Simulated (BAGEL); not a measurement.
# GeSiH6O (SMILES [SiH3][O][GeH3]): levels of theory compared

Wanted: a comparison of 3 runs (HF/STO-3G, B3LYP/def2-SVP, PBE0/def2-SVP) of GeSiH6O. 

The calculation is run with BAGEL 1.2.2.

2 further runs of the same task are left out: 2 that didn't finish.

### 1 The molecule

GeSiH6O has 9 atoms, charge 0, and is taken as a singlet. As SMILES, `[SiH3][O][GeH3]`. One bond was lengthened or shortened from a relaxed shape.

Bond lengths: Si1–O2 1.878 Å, O2–Ge3 1.776 Å, Si1–H4 1.490 Å, Si1–H5 1.484 Å, Si1–H6 1.490 Å, Ge3–H7 1.532 Å, Ge3–H8 1.538 Å, Ge3–H9 1.538 Å. Some angles: Si1–O2–Ge3 134.7°, O2–Si1–H4 111.0°, O2–Si1–H5 108.2°, O2–Si1–H6 111.0°, O2–Ge3–H7 105.5°, O2–Ge3–H8 108.4°, O2–Ge3–H9 108.4°, H4–Si1–H5 109.4°, H4–Si1–H6 107.8°, H5–Si1–H6 109.4°.

### 2 The energy at HF/STO-3G (density fitting with qzvpp-jkfit) (run 1)

Input file hf.json:

```json
{ "bagel": [

{
  "title": "molecule",
  "basis": "sto-3g",
  "df_basis": "qzvpp-jkfit",
  "angstrom": true,
  "geometry": [
    { "atom": "Si", "xyz": [      -0.878505,       1.157787,      -1.008705 ] },
    { "atom": "O", "xyz": [       0.592700,       0.201900,      -0.339400 ] },
    { "atom": "Ge", "xyz": [       0.809800,      -1.049500,       0.901700 ] },
    { "atom": "H", "xyz": [      -1.889405,       0.237887,      -1.601805 ] },
    { "atom": "H", "xyz": [      -0.387705,       2.089487,      -2.054005 ] },
    { "atom": "H", "xyz": [      -1.547505,       1.935487,       0.071995 ] },
    { "atom": "H", "xyz": [       2.310800,      -1.355600,       0.917000 ] },
    { "atom": "H", "xyz": [      -0.018800,      -2.280500,       0.498400 ] },
    { "atom": "H", "xyz": [       0.329300,      -0.484400,       2.248700 ] }
  ]
},

{
  "title": "hf"
},

{
  "title": "print",
  "file": "orbitals.molden",
  "orbitals": true
}

]}
```

Command:

```
$ BAGEL_NUM_THREADS=1 BAGEL hf.json > hf.out
```

What it wrote:

```text
* using 1 threads per process

  ===============================================================
  ===============================================================

  *** Geometry ***

  { "atom" : "Si", "xyz" : [     -1.660134,      2.187900,     -1.906176 ] },
  { "atom" : "O", "xyz" : [      1.120041,      0.381536,     -0.641373 ] },
  { "atom" : "Ge", "xyz" : [      1.530300,     -1.983268,      1.703966 ] },
  { "atom" : "H", "xyz" : [     -3.570458,      0.449541,     -3.026973 ] },
  { "atom" : "H", "xyz" : [     -0.732656,      3.948558,     -3.881507 ] },
  { "atom" : "H", "xyz" : [     -2.924361,      3.657540,      0.136051 ] },
  { "atom" : "H", "xyz" : [      4.366779,     -2.561713,      1.732879 ] },
  { "atom" : "H", "xyz" : [     -0.035527,     -4.309520,      0.941840 ] },
  { "atom" : "H", "xyz" : [      0.622287,     -0.915383,      4.249427 ] },

  Number of auxiliary basis functions:      579

  Since a DF basis is specified, we compute 2- and 3-index integrals:
    o Being stored without compression. Storage requirement is 0.007 GB

  Number of basis functions:       38
  Number of electrons      :       60

    * METHOD: MOLECULE                             0.28

  *** RHF ***

  === Nuclear Repulsion ===
   255.7941193581

      * DIIS with orbital gradients will be used.

  === RHF iteration (sto-3g) ===
      0      -2414.59668824          0.01329604           0.05
      1      -2414.67421724          0.00589444           0.04
      2      -2414.69037636          0.00090139           0.04
      3      -2414.69110815          0.00011634           0.04
      4      -2414.69112412          0.00002571           0.04
      5      -2414.69112492          0.00000435           0.04
      6      -2414.69112495          0.00000197           0.04
      7      -2414.69112495          0.00000029           0.04
      8      -2414.69112495          0.00000007           0.04
      9      -2414.69112495          0.00000002           0.05
     10      -2414.69112495          0.00000001           0.04
    * SCF iteration converged.

    * Permanent dipole moment:
           (    0.295498,     0.079022,    -0.144552) a.u.

    * METHOD: HF                                   0.63

    * METHOD: PRINT                                0.00

  ===============================================================
```

Run time: 1.1 s. Hardware: 1 thread of Arm Neoverse V1, shared host; peak memory 0.084 GiB.

### 3 A single-point energy at B3LYP/def2-SVP (density fitting with qzvpp-jkfit) (run 2)

Input file dft.json:

```json
{ "bagel" : [

{
  "title" : "molecule",
  "basis" : "svp",
  "df_basis" : "qzvpp-jkfit",
  "angstrom" : true,
  "geometry" : [
    { "atom" : "Si", "xyz" : [   -0.878505,    1.157787,   -1.008705 ] },
    { "atom" : "O", "xyz" : [    0.592700,    0.201900,   -0.339400 ] },
    { "atom" : "Ge", "xyz" : [    0.809800,   -1.049500,    0.901700 ] },
    { "atom" : "H", "xyz" : [   -1.889405,    0.237887,   -1.601805 ] },
    { "atom" : "H", "xyz" : [   -0.387705,    2.089487,   -2.054005 ] },
    { "atom" : "H", "xyz" : [   -1.547505,    1.935487,    0.071995 ] },
    { "atom" : "H", "xyz" : [    2.310800,   -1.355600,    0.917000 ] },
    { "atom" : "H", "xyz" : [   -0.018800,   -2.280500,    0.498400 ] },
    { "atom" : "H", "xyz" : [    0.329300,   -0.484400,    2.248700 ] }
  ]
},
{ "title" : "ks", "xc_func" : "b3lyp" },
{ "title" : "print", "file" : "orbitals.molden", "orbitals" : true }

]}
```

Command:

```
$ BAGEL_NUM_THREADS=1 BAGEL dft.json > dft.out
```

What it wrote:

```text
* using 1 threads per process

  ===============================================================
  ===============================================================

  *** Geometry ***

  { "atom" : "Si", "xyz" : [     -1.660134,      2.187900,     -1.906176 ] },
  { "atom" : "O", "xyz" : [      1.120041,      0.381536,     -0.641373 ] },
  { "atom" : "Ge", "xyz" : [      1.530300,     -1.983268,      1.703966 ] },
  { "atom" : "H", "xyz" : [     -3.570458,      0.449541,     -3.026973 ] },
  { "atom" : "H", "xyz" : [     -0.732656,      3.948558,     -3.881507 ] },
  { "atom" : "H", "xyz" : [     -2.924361,      3.657540,      0.136051 ] },
  { "atom" : "H", "xyz" : [      4.366779,     -2.561713,      1.732879 ] },
  { "atom" : "H", "xyz" : [     -0.035527,     -4.309520,      0.941840 ] },
  { "atom" : "H", "xyz" : [      0.622287,     -0.915383,      4.249427 ] },

  Number of auxiliary basis functions:      579

  Since a DF basis is specified, we compute 2- and 3-index integrals:
    o Being stored without compression. Storage requirement is 0.041 GB

  Number of basis functions:       94
  Number of electrons      :       60

    * METHOD: MOLECULE                             0.37

  *** Kohn-Sham DFT ***

    * Removing 14193 points whose weight is below 1.00e-10
    * Grid points: 119961

  === Nuclear Repulsion ===
   255.7941193581

       - DIIS with orbital gradients will be used.

  === KS iteration (b3lyp / svp) ===
      0      -2363.14954152          0.08851918           0.55
      1      -2100.71654204          0.17684201           0.55
      2      -2221.69918988          0.10510321           0.56
      3      -2307.92581111          0.14070332           0.55
      4      -2314.26676142          0.13923009           0.54
      5      -2313.72431477          0.13960614           0.54
      6      -2313.71687354          0.13961530           0.55
      7      -2312.88669746          0.14292747           0.54
      8      -2226.86659209          0.11589493           0.53
      9      -2347.80870957          0.15293775           0.53
     10      -2317.08055352          0.14072128           0.53
     11      -2316.69715421          0.14075027           0.53
     12      -2315.91466980          0.14089484           0.53
     13      -2315.76643524          0.14085673           0.53
     14      -2227.52099586          0.11734580           0.54
     15      -2316.39167805          0.14267606           0.54
[... 41 lines of this table left out ...]
     57      -2445.00225478          0.00009395           0.53
     58      -2445.00225976          0.00001186           0.53
     59      -2445.00225984          0.00000401           0.55
     60      -2445.00225985          0.00000096           0.54
     61      -2445.00225985          0.00000041           0.56
     62      -2445.00225985          0.00000011           0.55
     63      -2445.00225985          0.00000003           0.55
     64      -2445.00225985          0.00000001           0.55
    * SCF iteration converged.

    * Permanent dipole moment:
           (    0.370538,     0.025865,    -0.106176) a.u.

    * METHOD: KS                                  36.03

    * METHOD: PRINT                                0.02

  ===============================================================
```

Wall time 37 s (1 thread of Arm Neoverse V1, shared host); peak memory 0.56 GiB.

### 4 A single-point energy at PBE0/def2-SVP (density fitting with qzvpp-jkfit) (run 3)

Input file job.json:

```json
{ "bagel" : [

{
  "title" : "molecule",
  "basis" : "svp",
  "df_basis" : "qzvpp-jkfit",
  "angstrom" : "true",
  "geometry" : [
    { "atom" : "Si", "xyz" : [   -0.878505,    1.157787,   -1.008705 ] },
    { "atom" : "O", "xyz" : [    0.592700,    0.201900,   -0.339400 ] },
    { "atom" : "Ge", "xyz" : [    0.809800,   -1.049500,    0.901700 ] },
    { "atom" : "H", "xyz" : [   -1.889405,    0.237887,   -1.601805 ] },
    { "atom" : "H", "xyz" : [   -0.387705,    2.089487,   -2.054005 ] },
    { "atom" : "H", "xyz" : [   -1.547505,    1.935487,    0.071995 ] },
    { "atom" : "H", "xyz" : [    2.310800,   -1.355600,    0.917000 ] },
    { "atom" : "H", "xyz" : [   -0.018800,   -2.280500,    0.498400 ] },
    { "atom" : "H", "xyz" : [    0.329300,   -0.484400,    2.248700 ] }
  ]
},
{ "title" : "ks", "xc_func" : "pbe0" },
{ "title" : "print", "file" : "orbitals.molden", "orbitals" : "true" }

]}
```

Command:

```
$ BAGEL_NUM_THREADS=1 BAGEL job.json > job.out
```

What it wrote:

```text
* using 1 threads per process

  ===============================================================
  ===============================================================

  *** Geometry ***

  { "atom" : "Si", "xyz" : [     -1.660134,      2.187900,     -1.906176 ] },
  { "atom" : "O", "xyz" : [      1.120041,      0.381536,     -0.641373 ] },
  { "atom" : "Ge", "xyz" : [      1.530300,     -1.983268,      1.703966 ] },
  { "atom" : "H", "xyz" : [     -3.570458,      0.449541,     -3.026973 ] },
  { "atom" : "H", "xyz" : [     -0.732656,      3.948558,     -3.881507 ] },
  { "atom" : "H", "xyz" : [     -2.924361,      3.657540,      0.136051 ] },
  { "atom" : "H", "xyz" : [      4.366779,     -2.561713,      1.732879 ] },
  { "atom" : "H", "xyz" : [     -0.035527,     -4.309520,      0.941840 ] },
  { "atom" : "H", "xyz" : [      0.622287,     -0.915383,      4.249427 ] },

  Number of auxiliary basis functions:      579

  Since a DF basis is specified, we compute 2- and 3-index integrals:
    o Being stored without compression. Storage requirement is 0.041 GB

  Number of basis functions:       94
  Number of electrons      :       60

    * METHOD: MOLECULE                             0.37

  *** Kohn-Sham DFT ***

    * Removing 14193 points whose weight is below 1.00e-10
    * Grid points: 119961

  === Nuclear Repulsion ===
   255.7941193581

       - DIIS with orbital gradients will be used.

  === KS iteration (pbe0 / svp) ===
      0      -2362.74137271          0.08831420           0.57
      1      -2101.68831509          0.17597630           0.55
      2      -2221.35401260          0.10505028           0.54
      3      -2307.84700503          0.14081623           0.54
      4      -2314.03756927          0.13896692           0.54
      5      -2313.58755896          0.13932335           0.54
      6      -2313.71422751          0.13900657           0.54
      7      -2312.96186955          0.14219348           0.54
      8      -2226.65776492          0.11608081           0.54
      9      -2375.63632482          0.16141974           0.55
     10      -2317.58854345          0.14177025           0.55
     11      -2317.13807095          0.14175547           0.55
     12      -2316.23065437          0.14199433           0.55
     13      -2316.35467908          0.14189972           0.55
     14      -2228.60931567          0.12037808           0.55
     15      -2374.33473144          0.13825401           0.55
[... 18 lines of this table left out ...]
     34      -2444.45646243          0.00003706           0.53
     35      -2444.45646311          0.00001071           0.53
     36      -2444.45646317          0.00000070           0.52
     37      -2444.45646317          0.00000050           0.52
     38      -2444.45646317          0.00000022           0.53
     39      -2444.45646317          0.00000003           0.53
     40      -2444.45646317          0.00000002           0.53
     41      -2444.45646317          0.00000000           0.53
    * SCF iteration converged.

    * Permanent dipole moment:
           (    0.380573,     0.027239,    -0.109767) a.u.

    * METHOD: KS                                  23.43

    * METHOD: PRINT                                0.02

  ===============================================================
```

Run time: 24 s. Hardware: 1 thread of Arm Neoverse V1, shared host; peak memory 0.56 GiB.

### 5 All runs side by side

| run | level | energy (Eh) | dipole moment (D) | HOMO energy (eV) | LUMO energy (eV) | wall time |
| --- | --- | --- | --- | --- | --- | --- |
| 1 | HF/STO-3G (density fitting with qzvpp-jkfit) | -2414.691125 | 0.86 | -7.93 | 9.42 | 1.1 s |
| 2 | B3LYP/def2-SVP (density fitting with qzvpp-jkfit) | -2445.002260 | 0.98 | -7.71 | -0.47 | 37 s |
| 3 | PBE0/def2-SVP (density fitting with qzvpp-jkfit) | -2444.456463 | 1.01 | -8.00 | -0.29 | 24 s |

### 6 Summary of results

```
            quantity           value
 run 3: total energy  -2444.45646 Eh
run 3: dipole moment          1.01 D
  run 3: HOMO energy        -8.00 eV
  run 3: LUMO energy        -0.29 eV
run 3: HOMO–LUMO gap         7.70 eV
```

What this shows: The dipole moment (its size) runs from 0.86 D (HF/STO-3G) to 1.01 D (PBE0/def2-SVP). The two ends differ in method and basis. The HOMO–LUMO gap runs from 7.23 eV (B3LYP/def2-SVP) to 17.35 eV (HF/STO-3G). Totals of different functionals can't be ranked against each other. In run 1 the basis is minimal, so the values are rough. All runs together took 62 s, the longest 37 s.
